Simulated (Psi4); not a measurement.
# GeH3O (SMILES [O][GeH3]): UTPSS/def2-TZVP

What is the vertical doublet–quartet gap of GeH3O at UTPSS/def2-TZVP? 

The calculation is run with Psi4 1.11.

8 further runs of the same task are left out: 6 that didn't finish, 2 set aside as unsound or not needed.

### Step 1. The structure to begin with

GeH3O: 5 atoms, total charge 0, spin state doublet. SMILES: `[O][GeH3]`. Geometry: relaxed at PBE0-D4/def2-TZVP.

Bond lengths: O1–Ge2 1.795 Å, Ge2–H3 1.536 Å, Ge2–H4 1.536 Å, Ge2–H5 1.537 Å. Angles: O1–Ge2–H3 109.7°, O1–Ge2–H4 109.7°, O1–Ge2–H5 102.4°, H3–Ge2–H4 111.5°, H3–Ge2–H5 111.6°, H4–Ge2–H5 111.6°.

### Step 2. Energy and forces at UTPSS/def2-TZVP

Input file job.py:

```python
import psi4

psi4.set_memory(2200000000)
psi4.set_num_threads(1)
psi4.core.set_output_file('run.log', False)

geom = psi4.geometry("""
0 2
O     -2.72857555     0.79103936     1.46888412
Ge     0.13662720    -0.10639158    -0.10752542
H     -0.30651358    -0.17234302    -2.97575173
H      1.03556992    -2.67982062     0.89100587
H      1.95718935     2.02843202     0.64515250
units bohr
symmetry c1
no_reorient
no_com
""")

options = {'basis': 'def2-TZVP', 'reference': 'uks', 'puream': True, 'e_convergence': 1e-09, 'd_convergence': 1e-08, 'scf_type': 'pk', 'dft_radial_points': 99, 'dft_spherical_points': 590, 'maxiter': 100}
psi4.set_options(options)

energy_value, wavefunction = psi4.gradient("tpss", return_wfn=True)
psi4.oeprop(wavefunction, "MULLIKEN_CHARGES", "LOWDIN_CHARGES", "QUADRUPOLE", title="TPSS")
print('gradient / Eh bohr^-1')
print(energy_value.np.round(6))
print(f'energy = {wavefunction.energy():.10f} Eh')
```

Command:

```sh
$ python job.py
```

run.log:

```text
[...]
  Running in c1 symmetry.
[...]
  Nuclear repulsion =  113.909881341768397
[...]
  Multiplicity = 2
[...]
  Nalpha       = 22
  Nbeta        = 21
[...]
    Number of basis functions: 97
[...]
   @UKS iter   1: -2152.25645424769300   -1.49125e+00   3.29011e-02 DIIS/ADIIS
[...]
   @UKS iter  19: -2153.97200069352812   -2.36469e-11   7.90189e-09 DIIS
[...]
   @S^2 Observed:                7.535403321E-01
[...]
  @UKS Final Energy: -2153.97200069352812
   => Energetics <=
    Nuclear Repulsion Energy =            113.9098813417683971
    One-Electron Energy =               -3226.2116410281132630
    Two-Electron Energy =                1046.9950584105663438
    DFT Exchange-Correlation Energy =     -88.6652994177498925
    Empirical Dispersion Energy =           0.0000000000000000
    VV10 Nonlocal Energy =                  0.0000000000000000
    Total Energy =                      -2153.9720006935281162
[...]
  -Total Gradient:
     Atom            X                  Y                   Z
    ------   -----------------  -----------------  -----------------
       1        0.002707650224    -0.001391203833    -0.001842069911
       2       -0.000142061800     0.001862226293     0.001246509778
       3       -0.000589038067    -0.000202336038     0.001026396865
       4       -0.001013937577     0.000595380094    -0.000207489008
       5       -0.000955322300    -0.000865222195    -0.000226603634
[...]
 Multipole Moments:
 ------------------------------------------------------------------------------------
     Multipole            Electronic (a.u.)      Nuclear  (a.u.)        Total (a.u.)
 ------------------------------------------------------------------------------------
 L = 1.  Multiply by 2.5417464519 to convert [e a0] to [Debye]
 Dipole X            :         15.4495718          -14.7702883            0.6792835
 Dipole Y            :         -2.2931643            2.1000527           -0.1931116
 Dipole Z            :         -7.2316956            6.8706662           -0.3610294
 Magnitude           :                                                    0.7931333
 L = 2.  Multiply by 1.3450342976 to convert [e a0^2] to [Debye ang]
 Quadrupole XX       :        -85.1209306           65.1552858          -19.9656448
 Quadrupole XY       :         17.5422799          -16.4847273            1.0575526
[...]
  Mulliken Charges: (a.u.)
   Center  Symbol    Alpha    Beta     Spin     Total
       1     O     4.63215  3.69470  0.93745 -0.32686
       2    GE    15.80972 15.85170 -0.04198  0.33858
       3     H     0.51207  0.49917  0.01290 -0.01124
       4     H     0.51208  0.49916  0.01292 -0.01124
       5     H     0.53397  0.45527  0.07870  0.01076
   Total alpha = 22.00000, Total beta = 21.00000, Total charge = -0.00000
  Lowdin Charges: (a.u.)
   Center  Symbol    Alpha    Beta     Spin     Total
       1     O     4.52232  3.63247  0.88984 -0.15479
[...]
```

On the terminal:

```text
gradient / Eh bohr^-1
[[ 0.002708 -0.001391 -0.001842]
 [-0.000142  0.001862  0.001247]
 [-0.000589 -0.000202  0.001026]
 [-0.001014  0.000595 -0.000207]
 [-0.000955 -0.000865 -0.000227]]
energy = -2153.9720006935 Eh
```

Run time: 2.8 min. Hardware: 1 thread of AMD EPYC 7R43 (Zen 3), shared host; peak memory 1.2 GiB.

### Step 3. The quartet: the energy at UTPSS/def2-TZVP

Input file job.py:

```python
import psi4

psi4.set_memory(2200000000)
psi4.set_num_threads(1)
psi4.set_output_file('output.dat', False)

geom = psi4.geometry("""
0 4
O     -1.443900     0.418600     0.777300
Ge     0.072300    -0.056300    -0.056900
H     -0.162200    -0.091200    -1.574700
H      0.548000    -1.418100     0.471500
H      1.035700     1.073400     0.341400
symmetry c1
""")

psi4.set_options({
    'basis': 'def2-TZVP',
    'reference': 'uks',
    'puream': True,
    'e_convergence': 1e-09,
    'd_convergence': 1e-08,
    'scf_type': 'pk',
    'dft_radial_points': 99,
    'dft_spherical_points': 590,
    'maxiter': 100,
})

energy_value, wavefunction = psi4.energy("tpss", molecule=geom, return_wfn=True)
psi4.oeprop(wavefunction, "LOWDIN_CHARGES", "WIBERG_LOWDIN_INDICES", "DIPOLE")
print(f'total energy {energy_value:.8f} hartree = {energy_value * 27.211386:.5f} eV')
```

Command:

```sh
$ python job.py
```

output.dat:

```text
[...]
  Running in c1 symmetry.
[...]
  Nuclear repulsion =  113.909881399441815
[...]
  Multiplicity = 4
[...]
  Nalpha       = 23
  Nbeta        = 20
[...]
    Number of basis functions: 97
[...]
   @UKS iter   1: -2151.82482247638745   -1.05962e+00   3.39726e-02 ADIIS/DIIS
[...]
   @UKS iter  19: -2153.74852795941024   -5.45697e-12   7.58183e-09 DIIS
[...]
   @S^2 Observed:                3.758121265E+00
[...]
    Orbital Energies [Eh]
    ---------------------
    Alpha Occupied:
       1A   -397.733979     2A    -49.311656     3A    -43.848826
       4A    -43.848821     5A    -43.848560     6A    -19.042434
       7A     -6.051001     8A     -4.238907     9A     -4.238437
      10A     -4.237837    11A     -1.124921    12A     -1.116133
      13A     -1.115282    14A     -1.113159    15A     -1.112725
      16A     -0.990761    17A     -0.546192    18A     -0.436234
      19A     -0.435483    20A     -0.403989    21A     -0.347725
      22A     -0.347155    23A     -0.057997
    Alpha Virtual:
      24A     -0.008308    25A      0.017583    26A      0.020589
[...]
  @UKS Final Energy: -2153.74852795941024
   => Energetics <=
    Nuclear Repulsion Energy =            113.9098813994418151
    One-Electron Energy =               -3225.3461385754540061
    Two-Electron Energy =                1046.2584592657210578
    DFT Exchange-Correlation Energy =     -88.5707300491193763
    Empirical Dispersion Energy =           0.0000000000000000
    VV10 Nonlocal Energy =                  0.0000000000000000
    Total Energy =                      -2153.7485279594102394
[...]
 Multipole Moments:
 ------------------------------------------------------------------------------------
     Multipole            Electronic (a.u.)      Nuclear  (a.u.)        Total (a.u.)
 ------------------------------------------------------------------------------------
 L = 1.  Multiply by 2.5417464519 to convert [e a0] to [Debye]
 Dipole X            :          0.4230016           -0.5033161           -0.0803146
 Dipole Y            :         -0.1626664            0.2688943            0.1062279
 Dipole Z            :         -0.2524379            0.3491948            0.0967569
 Magnitude           :                                                    0.1646108
[...]
```

Standard output:

```text
total energy -2153.74852796 hartree = -58606.48254 eV
```

Wall time 2 min (1 thread of AMD EPYC 7R43 (Zen 3), shared host); peak memory 1.2 GiB.

### Step 4. Outcome

Level: UTPSS/def2-TZVP.

| quantity | value |
| --- | --- |
| doublet: total energy | -2153.97200 Eh |
| doublet: dipole moment | 2.02 D |
| doublet: HOMO energy (highest over α and β) | -6.86 eV |
| doublet: LUMO energy (lowest over α and β) | -5.58 eV |
| doublet: ⟨S²⟩ | 0.754 |
| doublet: largest force on an atom | 0.183 eV/Å |
| quartet: total energy | -2153.74853 Eh |
| quartet: dipole moment | 0.42 D |
| quartet: HOMO energy (highest over α and β) | -1.58 eV |
| quartet: ⟨S²⟩ | 3.758 |
| vertical energy of the quartet above the doublet | 6.081 eV |

At this shape the quartet lies 6.08 eV (587 kJ/mol) above the doublet. Mulliken charges (doublet) run from -0.33 on O1 to +0.34 on Ge2.
